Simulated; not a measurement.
# CH4GeS: energy of protonation at one site from a Python script

A script is to give the energy of protonation at one site; the system is CH4GeS.

All numbers are computed with an electronic-structure code, driven from Python. Level of theory: r2SCAN/def2-SVP.

## (1) The system

Bond lengths: C1–S2 1.732 Å, C1–Ge3 1.846 Å, S2–Ge3 2.280 Å, C1–H4 1.112 Å, C1–H5 1.164 Å, Ge3–H6 1.564 Å, Ge3–H7 1.596 Å. Angles: C1–S2–Ge3 52.7°, S2–C1–Ge3 79.1°, S2–C1–H4 116.9°, S2–C1–H5 113.4°, Ge3–C1–H4 112.9°, Ge3–C1–H5 112.6°, H4–C1–H5 116.4°, C1–Ge3–S2 48.2°, C1–Ge3–H6 119.2°, C1–Ge3–H7 116.0°, S2–Ge3–H6 111.6°, S2–Ge3–H7 110.7°, H6–Ge3–H7 124.0°.

No structure file is read: the coordinates are typed or built in the script.

## (2) The code

The input, ch4ges_pa.py:

```python
import logging
import sys

import dft
import numpy as np

logging.basicConfig(stream=sys.stdout, format="%(name)s: %(message)s")
logger = logging.getLogger("dft_job")
logger.setLevel(logging.INFO)

SETTINGS = {
    "basis_set": "def2-SVP",
    "xc": "r2scan",
    "net_charge": 1,
    "force_tol": 0.01,
}


def main() -> None:
    system = (
        dft.Crystal.molecule()
        .atom("C", (-0.7191, -0.2815, -0.5112))
        .atom("S", (-0.4877, -1.4787, 0.7183))
        .atom("Ge", (0.7432, 0.4097, 0.3786))
        .atom("H", (-0.4869, -0.5825, -1.5566))
        .atom("H", (-1.6789, 0.3588, -0.3581))
        .atom("H", (0.5192, 1.4559, 1.5189))
        .atom("H", (2.1714, 0.0502, -0.2356))
    )

    calc = (
        system.calculation()
        .basis(gaussian=SETTINGS["basis_set"])
        .functional(SETTINGS["xc"])
    )
    symbols = [site.symbol for site in system.cartesian_sites]
    start = np.array([site.position_ang for site in system.cartesian_sites], dtype=float)
    r = calc.relax(force_tolerance=0.01).run().report
    end = np.array(r["positions_ang"])

    away = sum((end[1] - end[j]) / np.linalg.norm(end[1] - end[j]) for j in [0, 2]) + np.array([0.15, 0.1, -0.2])
    proton = end[1] + 1.4 * away / np.linalg.norm(away)
    acid = dft.Crystal.molecule()
    for symbol, place in zip(symbols, end):
        acid = acid.atom(symbol, place.tolist())
    acid = acid.atom("H", proton.tolist())
    protonated = (
        acid.calculation()
        .basis(gaussian=SETTINGS["basis_set"])
        .functional(SETTINGS["xc"])
        .charge(SETTINGS["net_charge"])
        .relax(force_tolerance=SETTINGS["force_tol"], max_steps=80)
    )
    after = protonated.run().report
    xyz = np.array(after["positions_ang"])
    reach = np.linalg.norm(xyz[:-1] - xyz[-1], axis=1)
    logger.info(f"base {r['free_energy_ev']:.5f} eV, protonated {after['free_energy_ev']:.5f} eV")
    logger.info(f"the proton ends {reach.min():.3f} A from {symbols[reach.argmin()]}{reach.argmin()}")
    logger.info(f"electronic proton affinity {96.485332 * (r['free_energy_ev'] - after['free_energy_ev']):.1f} kJ/mol")


if __name__ == "__main__":
    main()
```

## (3) The calls as engine input

The package turns the script's settings into the engine's input (first run):

```yaml
crystal:
  periodic: [false, false, false]
  atoms:
    - { symbol: C, position_ang: [-0.7191, -0.2815, -0.5112] }
    - { symbol: S, position_ang: [-0.4877, -1.4787, 0.7183] }
    - { symbol: Ge, position_ang: [0.7432, 0.4097, 0.3786] }
    - { symbol: H, position_ang: [-0.4869, -0.5825, -1.5566] }
    - { symbol: H, position_ang: [-1.6789, 0.3588, -0.3581] }
    - { symbol: H, position_ang: [0.5192, 1.4559, 1.5189] }
    - { symbol: H, position_ang: [2.1714, 0.0502, -0.2356] }
basis:
  gaussian:
    orbitals: def2-SVP
hamiltonian:
  xc: r2scan
relax:
  f_tol: 0.01
```

## (4) Launch

Command:

```sh
$ python ch4ges_pa.py
```

Standard output:

```text
dft_job: base -68442.46367 eV, protonated -68451.26408 eV
dft_job: the proton ends 1.359 A from S1
dft_job: electronic proton affinity 849.1 kJ/mol
```

It took 1.8 min on 1 thread of Arm Neoverse V1, shared host; peak memory 0.22 GiB.

## (5) What changed from run to run

The engine's inputs for the other runs:

Run 2, against run 1:

```diff
@@ -4,7 +4,8 @@
-    - { symbol: C, position_ang: [-0.7191, -0.2815, -0.5112] }
-    - { symbol: S, position_ang: [-0.4877, -1.4787, 0.7183] }
-    - { symbol: Ge, position_ang: [0.7432, 0.4097, 0.3786] }
-    - { symbol: H, position_ang: [-0.4869, -0.5825, -1.5566] }
-    - { symbol: H, position_ang: [-1.6789, 0.3588, -0.3581] }
-    - { symbol: H, position_ang: [0.5192, 1.4559, 1.5189] }
-    - { symbol: H, position_ang: [2.1714, 0.0502, -0.2356] }
+    - { symbol: C, position_ang: [-0.7630175611388881, -0.22240042804859356, -0.57103896811238] }
+    - { symbol: S, position_ang: [-0.4289050982064578, -1.4880113932369379, 0.7615849451266979] }
+    - { symbol: Ge, position_ang: [0.7768999493358568, 0.3316396145842572, 0.45139763091944035] }
+    - { symbol: H, position_ang: [-0.60897396047263, -0.5950772191225053, -1.5913297164669968] }
+    - { symbol: H, position_ang: [-1.7050547936334406, 0.3248454956911609, -0.44133730381442987] }
+    - { symbol: H, position_ang: [0.6204141611196174, 1.4432382978250307, 1.4838598214881256] }
+    - { symbol: H, position_ang: [2.169837302995943, 0.137665632307588, -0.13883640914045745] }
+    - { symbol: H, position_ang: [-0.6241798702895408, -2.7444587171622232, 1.3474244159622575] }
@@ -15,0 +17 @@
+total_charge: 1.0
@@ -17,0 +20 @@
+  max_steps: 80
```

## (6) What the script built

Run 2 starts from these 8 atoms:

```xyz
8

C    -0.763   -0.222   -0.571
S    -0.429   -1.488    0.762
Ge    0.777    0.332    0.451
H    -0.609   -0.595   -1.591
H    -1.705    0.325   -0.441
H     0.620    1.443    1.484
H     2.170    0.138   -0.139
H    -0.624   -2.744    1.347
```

## (7) The runs side by side

One row for each of the 2 runs:

| run | system | energy (eV) | SCF cycles in all | CPU time (s) |
| --- | --- | --- | --- | --- |
| 1 | CH4GeS | -68442.4637 | 69 | 35 |
| 2 | CH5GeS, charge +1 | -68451.2641 | 114 | 71 |

Totals carry meaning only in balanced differences at one level of theory.

## (8) Path of the relaxation of run 1

Step by step:

```
step  E - E(step 1) (eV)  largest force component (eV/Å)
   1              0.0000                          3.0758
   2             -0.3793                          1.4976
   3             -0.4577                          0.4487
   4             -0.4644                          0.1689
   5             -0.4719                          0.0380
   6             -0.4720                          0.0069
```

Step 1 is the start.

Before: Bond lengths: C1–S2 1.732 Å, C1–Ge3 1.846 Å, S2–Ge3 2.280 Å, C1–H4 1.112 Å, C1–H5 1.164 Å, Ge3–H6 1.564 Å, Ge3–H7 1.596 Å. Angles: C1–S2–Ge3 52.7°, S2–C1–Ge3 79.1°, S2–C1–H4 116.9°, S2–C1–H5 113.4°, Ge3–C1–H4 112.9°, Ge3–C1–H5 112.6°, H4–C1–H5 116.4°, C1–Ge3–S2 48.2°, C1–Ge3–H6 119.2°, C1–Ge3–H7 116.0°, S2–Ge3–H6 111.6°, S2–Ge3–H7 110.7°, H6–Ge3–H7 124.0°.

After: Bond lengths: C1–S2 1.868 Å, C1–Ge3 1.930 Å, S2–Ge3 2.205 Å, C1–H4 1.097 Å, C1–H5 1.097 Å, Ge3–H6 1.525 Å, Ge3–H7 1.525 Å. Angles: C1–S2–Ge3 55.8°, S2–C1–Ge3 71.0°, S2–C1–H4 114.1°, S2–C1–H5 114.0°, Ge3–C1–H4 118.6°, Ge3–C1–H5 118.6°, H4–C1–H5 113.6°, C1–Ge3–S2 53.2°, C1–Ge3–H6 119.1°, C1–Ge3–H7 119.2°, S2–Ge3–H6 116.8°, S2–Ge3–H7 116.7°, H6–Ge3–H7 116.6°.

## (9) The relaxation of run 2, step by step

The steps of the relaxation:

| step | E - E(step 1) (eV) | largest force component (eV/Å) |
| --- | --- | --- |
| 1 | 0.0000 | 1.4712 |
| 2 | -0.3765 | 1.2292 |
| 3 | -0.8457 | 1.4978 |
| 4 | -1.1758 | 2.2057 |
| 5 | -1.4179 | 1.8175 |
| 6 | -1.6191 | 1.2525 |
| 7 | -1.7113 | 0.4522 |
| 8 | -1.6250 | 0.5600 |
| 9 | -1.7377 | 0.1530 |
| 10 | -1.7393 | 0.1096 |
| 11 | -1.7407 | 0.0228 |
| 12 | -1.7407 | 0.0072 |

Step 1 is the start. Step 8 was tried and not accepted.

Before: Bond lengths: C1–S2 1.868 Å, C1–Ge3 1.930 Å, S2–Ge3 2.205 Å, C1–H4 1.097 Å, C1–H5 1.097 Å, Ge3–H6 1.525 Å, Ge3–H7 1.525 Å, S2–H8 1.400 Å. Angles (14 of 15 angles, heavy atoms first): C1–S2–Ge3 55.8°, S2–C1–Ge3 71.0°, C1–Ge3–S2 53.2°, C1–S2–H8 151.8°, Ge3–S2–H8 151.1°, S2–C1–H4 114.1°, S2–C1–H5 114.0°, Ge3–C1–H4 118.6°, Ge3–C1–H5 118.6°, C1–Ge3–H6 119.1°, C1–Ge3–H7 119.2°, S2–Ge3–H6 116.8°, S2–Ge3–H7 116.7°, H4–C1–H5 113.6°.

After: Bond lengths: C1–S2 1.873 Å, C1–Ge3 1.924 Å, S2–Ge3 2.398 Å, C1–H4 1.097 Å, C1–H5 1.098 Å, Ge3–H6 1.516 Å, Ge3–H7 1.516 Å, S2–H8 1.359 Å. Angles (14 of 15 angles, heavy atoms first): C1–S2–Ge3 51.8°, S2–C1–Ge3 78.3°, C1–Ge3–S2 49.9°, C1–S2–H8 97.6°, Ge3–S2–H8 95.5°, S2–C1–H4 113.1°, S2–C1–H5 108.6°, Ge3–C1–H4 120.5°, Ge3–C1–H5 117.4°, C1–Ge3–H6 118.1°, C1–Ge3–H7 117.8°, S2–Ge3–H6 106.6°, S2–Ge3–H7 107.6°, H4–C1–H5 113.1°.

## (10) Outcome

| quantity | value |
| --- | --- |
| electronic proton affinity | 849.1 kJ/mol |
| runs compared | 2 |
| moves of the relaxation of run 1 | 5 |
| energy gained in run 1 | 0.472 eV |
| last largest force component of run 1 | 0.0069 eV/Å |
| moves of the relaxation of run 2 | 10 |
| energy gained in run 2 | 1.741 eV |
| last largest force component of run 2 | 0.0072 eV/Å |

Run 1: The relaxation took 5 moves; the largest shift is 0.130 Å, of atom 7 (H). Run 2: After 10 moves the largest shift is 1.021 Å, of atom 8 (H). So large a move can change the bonding: the results belong to the relaxed structure. The proton is put on one chosen atom, which needn't be the most basic site, so the molecule's proton affinity can be higher; the ends are stationary points, not checked by frequencies, and zero-point and thermal terms count only where printed.
